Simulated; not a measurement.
# A Sr vacancy in perovskite SrHfO3, 39 atoms, charge −2

How high is the barrier for this jump? The start is relaxed, a band joins it to the far end, and PBEsol and HSE06 are the levels used.

Method: density functional theory, PAW datasets, plane waves.

## Step 1: Starting point

39 atoms (7 Sr, 8 Hf, 24 O); a = 8.211 Å, b = 8.211 Å, c = 8.211 Å, α = 90.00°, β = 90.00°, γ = 90.00°. All atoms were shaken off their sites by about 0.02 Å along each axis. Defect site 1: (0.500, 0.500, 0.500).

The runs, in order: (2) PBEsol relaxation at the single k point (¼, ¼, ¼), on 1 × NVIDIA GB200 with 8 threads of Arm Neoverse-V2; (3) HSE06 single point at the single k point (¼, ¼, ¼), on 1 × NVIDIA GB200 with 8 threads of Arm Neoverse-V2; (4) PBEsol band at the single k point (¼, ¼, ¼), on 1 × NVIDIA GB200 with 8 threads of Arm Neoverse-V2; (5) HSE06 single point at the single k point (¼, ¼, ¼), on 1 × NVIDIA GB200 with 8 threads of Arm Neoverse-V2.

## Step 2: Relaxation of the positions (PBEsol)

Contents of in.yaml:

```yaml
crystal:
  lattice:
    - [8.211132, 0.000000, 0.000000]
    - [0.000000, 8.211132, 0.000000]
    - [0.000000, 0.000000, 8.211132]
  atoms:
    - { symbol: Sr, position: [0.999510, 0.001482, 0.000687] }
    - { symbol: Sr, position: [0.997620, 0.999508, 0.499714] }
    - { symbol: Sr, position: [0.000263, 0.497443, 0.997873] }
    - { symbol: Sr, position: [0.998504, 0.499642, 0.497922] }
    - { symbol: Sr, position: [0.498658, 0.000653, 0.000975] }
    - { symbol: Sr, position: [0.497583, 0.000057, 0.502247] }
    - { symbol: Sr, position: [0.501595, 0.500367, 0.000887] }
    - { symbol: Hf, position: [0.244623, 0.248513, 0.253364] }
    - { symbol: Hf, position: [0.246869, 0.251130, 0.746170] }
    - { symbol: Hf, position: [0.249140, 0.754856, 0.249529] }
    - { symbol: Hf, position: [0.250738, 0.753369, 0.749203] }
    - { symbol: Hf, position: [0.752938, 0.245677, 0.250545] }
    - { symbol: Hf, position: [0.746287, 0.252223, 0.746517] }
    - { symbol: Hf, position: [0.749355, 0.747100, 0.246624] }
    - { symbol: Hf, position: [0.753081, 0.751394, 0.752155] }
    - { symbol: O, position: [0.251904, 0.251624, 0.002000] }
    - { symbol: O, position: [0.249270, 0.252529, 0.504785] }
    - { symbol: O, position: [0.245753, 0.748868, 0.005666] }
    - { symbol: O, position: [0.246735, 0.750727, 0.505499] }
    - { symbol: O, position: [0.744623, 0.250457, 0.995669] }
    - { symbol: O, position: [0.750244, 0.248202, 0.499251] }
    - { symbol: O, position: [0.750562, 0.752021, 0.996344] }
    - { symbol: O, position: [0.751444, 0.750334, 0.503680] }
    - { symbol: O, position: [0.997954, 0.250781, 0.248483] }
    - { symbol: O, position: [0.999018, 0.247988, 0.750568] }
    - { symbol: O, position: [0.998545, 0.750757, 0.248870] }
    - { symbol: O, position: [0.997560, 0.750329, 0.751684] }
    - { symbol: O, position: [0.500117, 0.253687, 0.251398] }
    - { symbol: O, position: [0.500857, 0.248795, 0.749214] }
    - { symbol: O, position: [0.500041, 0.747949, 0.254543] }
    - { symbol: O, position: [0.500463, 0.752128, 0.750891] }
    - { symbol: O, position: [0.253049, 0.996424, 0.252590] }
    - { symbol: O, position: [0.245943, 0.000056, 0.746618] }
    - { symbol: O, position: [0.249943, 0.498879, 0.249142] }
    - { symbol: O, position: [0.247585, 0.498847, 0.754510] }
    - { symbol: O, position: [0.750292, 0.001696, 0.247980] }
    - { symbol: O, position: [0.747614, 0.003189, 0.748870] }
    - { symbol: O, position: [0.752090, 0.499932, 0.247058] }
    - { symbol: O, position: [0.748511, 0.498295, 0.749360] }
  symmetry: { detect: false }
kpoints:
  mp_grid: { grid: [1, 1, 1], shift: [0.25, 0.25, 0.25] }
hamiltonian:
  xc: pbesol
total_charge: -2
scf:
  occupations: { method: fermi_dirac, width: 0.01 }
relax:
  f_tol: 0.03
  max_steps: 80
  escape_saddle: false
  adjacent_minimum: "off"
output:
  forces: true
  eigenvalues: true
  populations: true
  charged_corrections: { epsilon: 26 }
```

On the command line:

```bash
dft run in.yaml --threads 8 --pin off --max-ram 118750MiB --runs-dir r --events-out ev --progress --plain --backend cuda --devices 0, --max-vram 170GiB
```

From the report of the run (the log itself wasn't saved):

```tsv
item	value
plane waves	10827
k points	1
bands	255
electrons	424
SCF iterations of the last step	8
free energy (eV)	-162736.6704
E at zero smearing (eV)	-162736.6704
Fermi energy (eV)	12.157
largest force (eV/Å)	0.023 on atom 10
monopole term (eV)	0.383
```

It took 3.8 s on 1 × NVIDIA GB200 with 8 threads of Arm Neoverse-V2, shared host; peak host memory 1.8 GiB.

Step by step:

```tsv
accepted step	energy change (eV)	largest force component (eV/Å)	SCF cycles
1	0.000	2.615	9
2	-1.411	0.896	7
3	-1.707	0.369	6
4	-2.153	0.476	7
5	-2.750	0.323	7
6	-2.922	0.056	6
7	-2.926	0.021	8
```

Largest shifts, less the median shift:

```tsv
atom	shift (Å)	dx	dy	dz
O37	0.450	0.237	-0.024	0.382
O38	0.446	0.400	0.003	0.197
O17	0.444	-0.400	0.189	-0.032
O22	0.438	-0.273	-0.341	0.032
O19	0.438	-0.378	-0.217	-0.039
O34	0.426	-0.230	0.009	-0.358
O24	0.416	0.006	-0.314	-0.272
O18	0.414	0.237	0.337	-0.041
```

The shell about the vacant site (Å):

```tsv
atom	before (Å)	after (Å)	own shift (Å)
O39	2.891	2.705	0.237
O28	2.874	2.709	0.165
O30	2.865	2.716	0.154
O35	2.943	3.057	0.396
O19	2.927	3.070	0.435
O17	2.893	3.071	0.442
O29	2.906	3.077	0.411
O31	2.921	3.084	0.411
```

At the single k point (¼, ¼, ¼) the filled levels end at 9.851 eV and the empty ones begin at 14.462 eV, a spacing of 4.61 eV.

## Step 3: Single point with HSE06

Contents of in.yaml:

```yaml
crystal:
  lattice:
    - [8.211132, 0.000000, 0.000000]
    - [0.000000, 8.211132, 0.000000]
    - [0.000000, 0.000000, 8.211132]
  atoms:
    - { symbol: Sr, position: [0.018731, 0.999897, 0.986234] }
    - { symbol: Sr, position: [0.012926, 0.000475, 0.485687] }
    - { symbol: Sr, position: [0.985779, 0.500386, 0.000389] }
    - { symbol: Sr, position: [0.987208, 0.499806, 0.517879] }
    - { symbol: Sr, position: [0.506705, 0.000232, 0.990081] }
    - { symbol: Sr, position: [0.517334, 0.999579, 0.488902] }
    - { symbol: Sr, position: [0.487101, 0.499986, 0.021708] }
    - { symbol: Hf, position: [0.250158, 0.251753, 0.253531] }
    - { symbol: Hf, position: [0.252285, 0.252162, 0.747356] }
    - { symbol: Hf, position: [0.249989, 0.748725, 0.253271] }
    - { symbol: Hf, position: [0.252237, 0.748128, 0.747133] }
    - { symbol: Hf, position: [0.749586, 0.252108, 0.250348] }
    - { symbol: Hf, position: [0.746553, 0.251319, 0.749765] }
    - { symbol: Hf, position: [0.749599, 0.748409, 0.250288] }
    - { symbol: Hf, position: [0.746467, 0.748665, 0.749466] }
    - { symbol: O, position: [0.274757, 0.210099, 0.000319] }
    - { symbol: O, position: [0.200809, 0.275682, 0.500694] }
    - { symbol: O, position: [0.274841, 0.790127, 0.000424] }
    - { symbol: O, position: [0.200931, 0.724462, 0.500572] }
    - { symbol: O, position: [0.717684, 0.290056, 0.000115] }
    - { symbol: O, position: [0.780166, 0.211623, 0.500025] }
    - { symbol: O, position: [0.717569, 0.710625, 0.000020] }
    - { symbol: O, position: [0.780260, 0.789571, 0.500012] }
    - { symbol: O, position: [0.999008, 0.212659, 0.215161] }
    - { symbol: O, position: [0.998972, 0.276529, 0.784120] }
    - { symbol: O, position: [0.999162, 0.788000, 0.215683] }
    - { symbol: O, position: [0.998970, 0.723637, 0.783304] }
    - { symbol: O, position: [0.498726, 0.268780, 0.264677] }
    - { symbol: O, position: [0.498700, 0.203131, 0.728737] }
    - { symbol: O, position: [0.498774, 0.732058, 0.264362] }
    - { symbol: O, position: [0.498932, 0.797357, 0.729538] }
    - { symbol: O, position: [0.273434, 0.000341, 0.296768] }
    - { symbol: O, position: [0.208796, 0.999901, 0.722990] }
    - { symbol: O, position: [0.222183, 0.500159, 0.205362] }
    - { symbol: O, position: [0.273295, 0.500152, 0.795251] }
    - { symbol: O, position: [0.715865, 0.000295, 0.222018] }
    - { symbol: O, position: [0.776779, 0.000389, 0.795173] }
    - { symbol: O, position: [0.801117, 0.500445, 0.270890] }
    - { symbol: O, position: [0.744490, 0.500201, 0.720834] }
  symmetry: { detect: false }
kpoints:
  mp_grid: { grid: [1, 1, 1], shift: [0.25, 0.25, 0.25] }
hamiltonian:
  xc: hse06
total_charge: -2
scf:
  occupations: { method: fermi_dirac, width: 0.01 }
output:
  forces: true
  eigenvalues: true
  populations: true
  charged_corrections: { epsilon: 26 }
  eigenstates: { kpoints: [[0.25, 0.25, 0.25]], e_range: [-6.0, 6.0], localisation: true }
```

On the command line:

```bash
dft run in.yaml --threads 8 --pin off --max-ram 118750MiB --runs-dir r --events-out ev --progress --plain --backend cuda --devices 0, --max-vram 170GiB
```

The log of this run was not kept. Its report gave:

```tsv
item	value
plane waves	10827
k points	1
bands	255
electrons	424
SCF iterations	23
outer exchange loops	3
free energy (eV)	-164262.1223
E at zero smearing (eV)	-164262.1223
Fermi energy (eV)	12.074
largest force (eV/Å)	0.058 on atom 22
monopole term (eV)	0.383
```

Wall time 9.4 s (1 × NVIDIA GB200 with 8 threads of Arm Neoverse-V2, shared host); peak host memory 2.5 GiB.

Spacing of the frontier levels at the single k point (¼, ¼, ¼): 6.33 eV (8.907 to 15.239 eV).

The states next to the gap (eigenstates.tsv), from the top filled level:

```tsv
level (eV)	spin	filling	atoms sharing it	main element	its share	largest atom
-0.18	both	2.00	19.4	O	0.96	–
-0.16	both	2.00	19.4	O	0.96	–
-0.11	both	2.00	15.9	O	0.96	O22 (0.11)
-0.10	both	2.00	17.2	O	0.96	–
-0.02	both	2.00	18.9	O	0.97	O28 (0.11)
0.00	both	2.00	16.9	O	0.97	O39 (0.12)
6.33	both	0.00	21.7	Hf	0.53	–
6.45	both	0.00	21.9	Hf	0.54	–
```

Forces by HSE06 reach 0.06 eV/Å at most on these atoms (on O22).

## Step 4: Nudged elastic band for the jump

in.yaml, as its differences from that of step 3:

```diff
@@ -49,3 +49,3 @@
 hamiltonian:
-  xc: hse06
+  xc: pbesol
 total_charge: -2
@@ -53,7 +53,46 @@
   occupations: { method: fermi_dirac, width: 0.01 }
-output:
-  forces: true
-  eigenvalues: true
-  populations: true
-  charged_corrections: { epsilon: 26 }
-  eigenstates: { kpoints: [[0.25, 0.25, 0.25]], e_range: [-6.0, 6.0], localisation: true }
+neb:
+  images: 5
+  f_tol: 0.06
+  max_iterations: 90
+  relax_end_points: true
+  final_atoms:
+    - { symbol: Sr, position: [0.018731, 0.999897, 0.986234] }
+    - { symbol: Sr, position: [0.012926, 0.000475, 0.485687] }
+    - { symbol: Sr, position: [0.985779, 0.500386, 0.000389] }
+    - { symbol: Sr, position: [0.987208, 0.499806, 0.517879] }
+    - { symbol: Sr, position: [0.506705, 0.000232, 0.990081] }
+    - { symbol: Sr, position: [0.517334, 0.999579, 0.488902] }
+    - { symbol: Sr, position: [0.500000, 0.500000, 0.500000] }
+    - { symbol: Hf, position: [0.250158, 0.251753, 0.253531] }
+    - { symbol: Hf, position: [0.252285, 0.252162, 0.747356] }
+    - { symbol: Hf, position: [0.249989, 0.748725, 0.253271] }
+    - { symbol: Hf, position: [0.252237, 0.748128, 0.747133] }
+    - { symbol: Hf, position: [0.749586, 0.252108, 0.250348] }
+    - { symbol: Hf, position: [0.746553, 0.251319, 0.749765] }
+    - { symbol: Hf, position: [0.749599, 0.748409, 0.250288] }
+    - { symbol: Hf, position: [0.746467, 0.748665, 0.749466] }
+    - { symbol: O, position: [0.274757, 0.210099, 0.000319] }
+    - { symbol: O, position: [0.200809, 0.275682, 0.500694] }
+    - { symbol: O, position: [0.274841, 0.790127, 0.000424] }
+    - { symbol: O, position: [0.200931, 0.724462, 0.500572] }
+    - { symbol: O, position: [0.717684, 0.290056, 0.000115] }
+    - { symbol: O, position: [0.780166, 0.211623, 0.500025] }
+    - { symbol: O, position: [0.717569, 0.710625, 0.000020] }
+    - { symbol: O, position: [0.780260, 0.789571, 0.500012] }
+    - { symbol: O, position: [0.999008, 0.212659, 0.215161] }
+    - { symbol: O, position: [0.998972, 0.276529, 0.784120] }
+    - { symbol: O, position: [0.999162, 0.788000, 0.215683] }
+    - { symbol: O, position: [0.998970, 0.723637, 0.783304] }
+    - { symbol: O, position: [0.498726, 0.268780, 0.264677] }
+    - { symbol: O, position: [0.498700, 0.203131, 0.728737] }
+    - { symbol: O, position: [0.498774, 0.732058, 0.264362] }
+    - { symbol: O, position: [0.498932, 0.797357, 0.729538] }
+    - { symbol: O, position: [0.273434, 0.000341, 0.296768] }
+    - { symbol: O, position: [0.208796, 0.999901, 0.722990] }
+    - { symbol: O, position: [0.222183, 0.500159, 0.205362] }
+    - { symbol: O, position: [0.273295, 0.500152, 0.795251] }
+    - { symbol: O, position: [0.715865, 0.000295, 0.222018] }
+    - { symbol: O, position: [0.776779, 0.000389, 0.795173] }
+    - { symbol: O, position: [0.801117, 0.500445, 0.270890] }
+    - { symbol: O, position: [0.744490, 0.500201, 0.720834] }
```

On the command line:

```bash
dft run in.yaml --threads 8 --pin off --max-ram 118750MiB --runs-dir r --events-out ev --progress --plain --backend cuda --devices 0, --max-vram 170GiB
```

The log of this run was not kept. Its report gave:

```tsv
item	value
plane waves	10827
k points	1
bands	255
electrons	424
SCF iterations of the last step	3
free energy (eV)	-162733.4969
E at zero smearing (eV)	-162733.4969
Fermi energy (eV)	11.759
largest force (eV/Å)	0.000 on atom 1
```

It took 57 s on 1 × NVIDIA GB200 with 8 threads of Arm Neoverse-V2, shared host; peak host memory 2.2 GiB.

The converged band, image by image:

```tsv
image	path (Å)	energy (eV)	Sr7: x	y	z (Å)
0	0.00	0.000	4.002	4.105	0.177
1	2.34	0.010	4.216	4.240	0.018
2	4.68	0.007	4.013	4.114	0.041
3	7.03	3.174	4.147	4.106	2.180
4	9.09	-0.012	3.963	4.108	3.892
5	11.15	-0.012	4.229	4.199	4.089
6	13.21	0.000	3.957	4.110	4.201
```

At the highest image the nearest atoms to Sr7 are O38 at 2.31 Å, O34 at 2.31 Å, O28 at 2.34 Å, O30 at 2.34 Å, Hf12 at 3.03 Å.

The barrier read from these images is 3.17 eV, at the single k point (¼, ¼, ¼) in a cell of 39 atoms; the order of the top was left open.

## Step 5: HSE06 single point

Contents of in.yaml:

```yaml
crystal:
  lattice:
    - [8.211132, 0.000000, 0.000000]
    - [0.000000, 8.211132, 0.000000]
    - [0.000000, 0.000000, 8.211132]
  atoms:
    - { symbol: Sr, position: [0.010168, 0.000148, 0.985500] }
    - { symbol: Sr, position: [0.010904, 0.000148, 0.538815] }
    - { symbol: Sr, position: [0.979806, 0.500371, 0.999759] }
    - { symbol: Sr, position: [0.004670, 0.501000, 0.508518] }
    - { symbol: Sr, position: [0.508909, 0.000918, 0.998630] }
    - { symbol: Sr, position: [0.504828, 0.999591, 0.514981] }
    - { symbol: Sr, position: [0.505011, 0.500032, 0.265539] }
    - { symbol: Hf, position: [0.238292, 0.238491, 0.250112] }
    - { symbol: Hf, position: [0.255387, 0.255816, 0.752835] }
    - { symbol: Hf, position: [0.238494, 0.762137, 0.249641] }
    - { symbol: Hf, position: [0.255228, 0.744864, 0.752901] }
    - { symbol: Hf, position: [0.763592, 0.237585, 0.249025] }
    - { symbol: Hf, position: [0.744387, 0.255875, 0.754688] }
    - { symbol: Hf, position: [0.763175, 0.763056, 0.248725] }
    - { symbol: Hf, position: [0.744217, 0.744162, 0.754762] }
    - { symbol: O, position: [0.272254, 0.199886, 0.000191] }
    - { symbol: O, position: [0.205457, 0.274204, 0.498528] }
    - { symbol: O, position: [0.271029, 0.800950, 0.000202] }
    - { symbol: O, position: [0.207904, 0.726288, 0.498457] }
    - { symbol: O, position: [0.720489, 0.285798, 0.002430] }
    - { symbol: O, position: [0.782879, 0.207377, 0.496920] }
    - { symbol: O, position: [0.722517, 0.713450, 0.002352] }
    - { symbol: O, position: [0.781487, 0.792471, 0.496897] }
    - { symbol: O, position: [0.999549, 0.245610, 0.195849] }
    - { symbol: O, position: [0.998557, 0.225167, 0.777937] }
    - { symbol: O, position: [0.999468, 0.754722, 0.197997] }
    - { symbol: O, position: [0.998859, 0.775256, 0.776328] }
    - { symbol: O, position: [0.497789, 0.215578, 0.273527] }
    - { symbol: O, position: [0.499334, 0.240223, 0.715618] }
    - { symbol: O, position: [0.497883, 0.784851, 0.271471] }
    - { symbol: O, position: [0.499606, 0.760281, 0.717538] }
    - { symbol: O, position: [0.216761, 0.000394, 0.298245] }
    - { symbol: O, position: [0.256212, 0.000146, 0.712666] }
    - { symbol: O, position: [0.227132, 0.500422, 0.223104] }
    - { symbol: O, position: [0.211548, 0.500067, 0.781519] }
    - { symbol: O, position: [0.763567, 0.000240, 0.193469] }
    - { symbol: O, position: [0.738483, 0.000145, 0.787099] }
    - { symbol: O, position: [0.785548, 0.500083, 0.281980] }
    - { symbol: O, position: [0.791946, 0.500112, 0.723479] }
  symmetry: { detect: false }
kpoints:
  mp_grid: { grid: [1, 1, 1], shift: [0.25, 0.25, 0.25] }
hamiltonian:
  xc: hse06
total_charge: -2
scf:
  occupations: { method: fermi_dirac, width: 0.01 }
output:
  forces: true
  eigenvalues: true
  populations: true
  charged_corrections: { epsilon: 26 }
  eigenstates: { kpoints: [[0.25, 0.25, 0.25]], e_range: [-6.0, 6.0], localisation: true }
```

On the command line:

```bash
dft run in.yaml --threads 8 --pin off --max-ram 118750MiB --runs-dir r --events-out ev --progress --plain --backend cuda --devices 0, --max-vram 170GiB
```

The log of this run was not kept. Its report gave:

```tsv
item	value
plane waves	10827
k points	1
bands	255
electrons	424
SCF iterations	23
outer exchange loops	3
free energy (eV)	-164258.6900
E at zero smearing (eV)	-164258.6900
Fermi energy (eV)	11.653
largest force (eV/Å)	0.082 on atom 36
monopole term (eV)	0.383
```

Run time: 8.8 s. Hardware: 1 × NVIDIA GB200 with 8 threads of Arm Neoverse-V2, shared host; peak host memory 2.4 GiB.

Top filled level 9.074 eV, lowest empty level 14.233 eV: 5.16 eV apart at the single k point (¼, ¼, ¼).

Frontier states and how far they spread:

```tsv
level (eV)	spin	filling	atoms sharing it	main element	its share	largest atom
-0.48	both	2.00	17.9	O	0.94	O37 (0.11)
-0.46	both	2.00	16.5	O	0.94	O33 (0.13)
-0.26	both	2.00	13.3	O	0.96	O37 (0.15)
-0.22	both	2.00	16.9	O	0.96	O17 (0.10)
-0.19	both	2.00	16.9	O	0.96	O22 (0.12)
-0.14	both	2.00	16.1	O	0.96	O33 (0.12)
0.00	both	2.00	9.5	O	0.97	O37 (0.19)
5.16	both	0.00	10.7	Hf	0.46	Sr7 (0.17)
```

## Step 6: Outcome

```
                   level         time  top filled to lowest empty (eV)
      PBEsol, relaxation  3.8 s (GPU)                             4.61
                   HSE06  9.4 s (GPU)                             6.33
HSE06, at the band's top  8.8 s (GPU)                             5.16
```

```
                   quantity                             value
                 relaxation  7 recorded steps, 2.93 eV gained
              largest shift                      0.45 Å (O37)
barrier forwards, backwards                     3.17, 3.17 eV
                       jump                      Sr by 4.02 Å
            band iterations                                60
    top less start by HSE06                           3.43 eV
```

**In words.** Relaxation gains 2.93 eV, with shifts up to 0.45 Å (O37). The PBEsol barrier is 3.17 eV forwards and 3.17 eV back, about 123 times kT at 300 K, without charge corrections. The cell's size and k points aren't converged for it. The program's check left the order of the top open. On the same two geometries HSE06 gives 3.43 eV. At the same k points, PBEsol gives a spacing 1.72 eV smaller than the 6.33 eV of HSE06. In a defect cell this spacing can involve defect levels, so it need not be the gap.
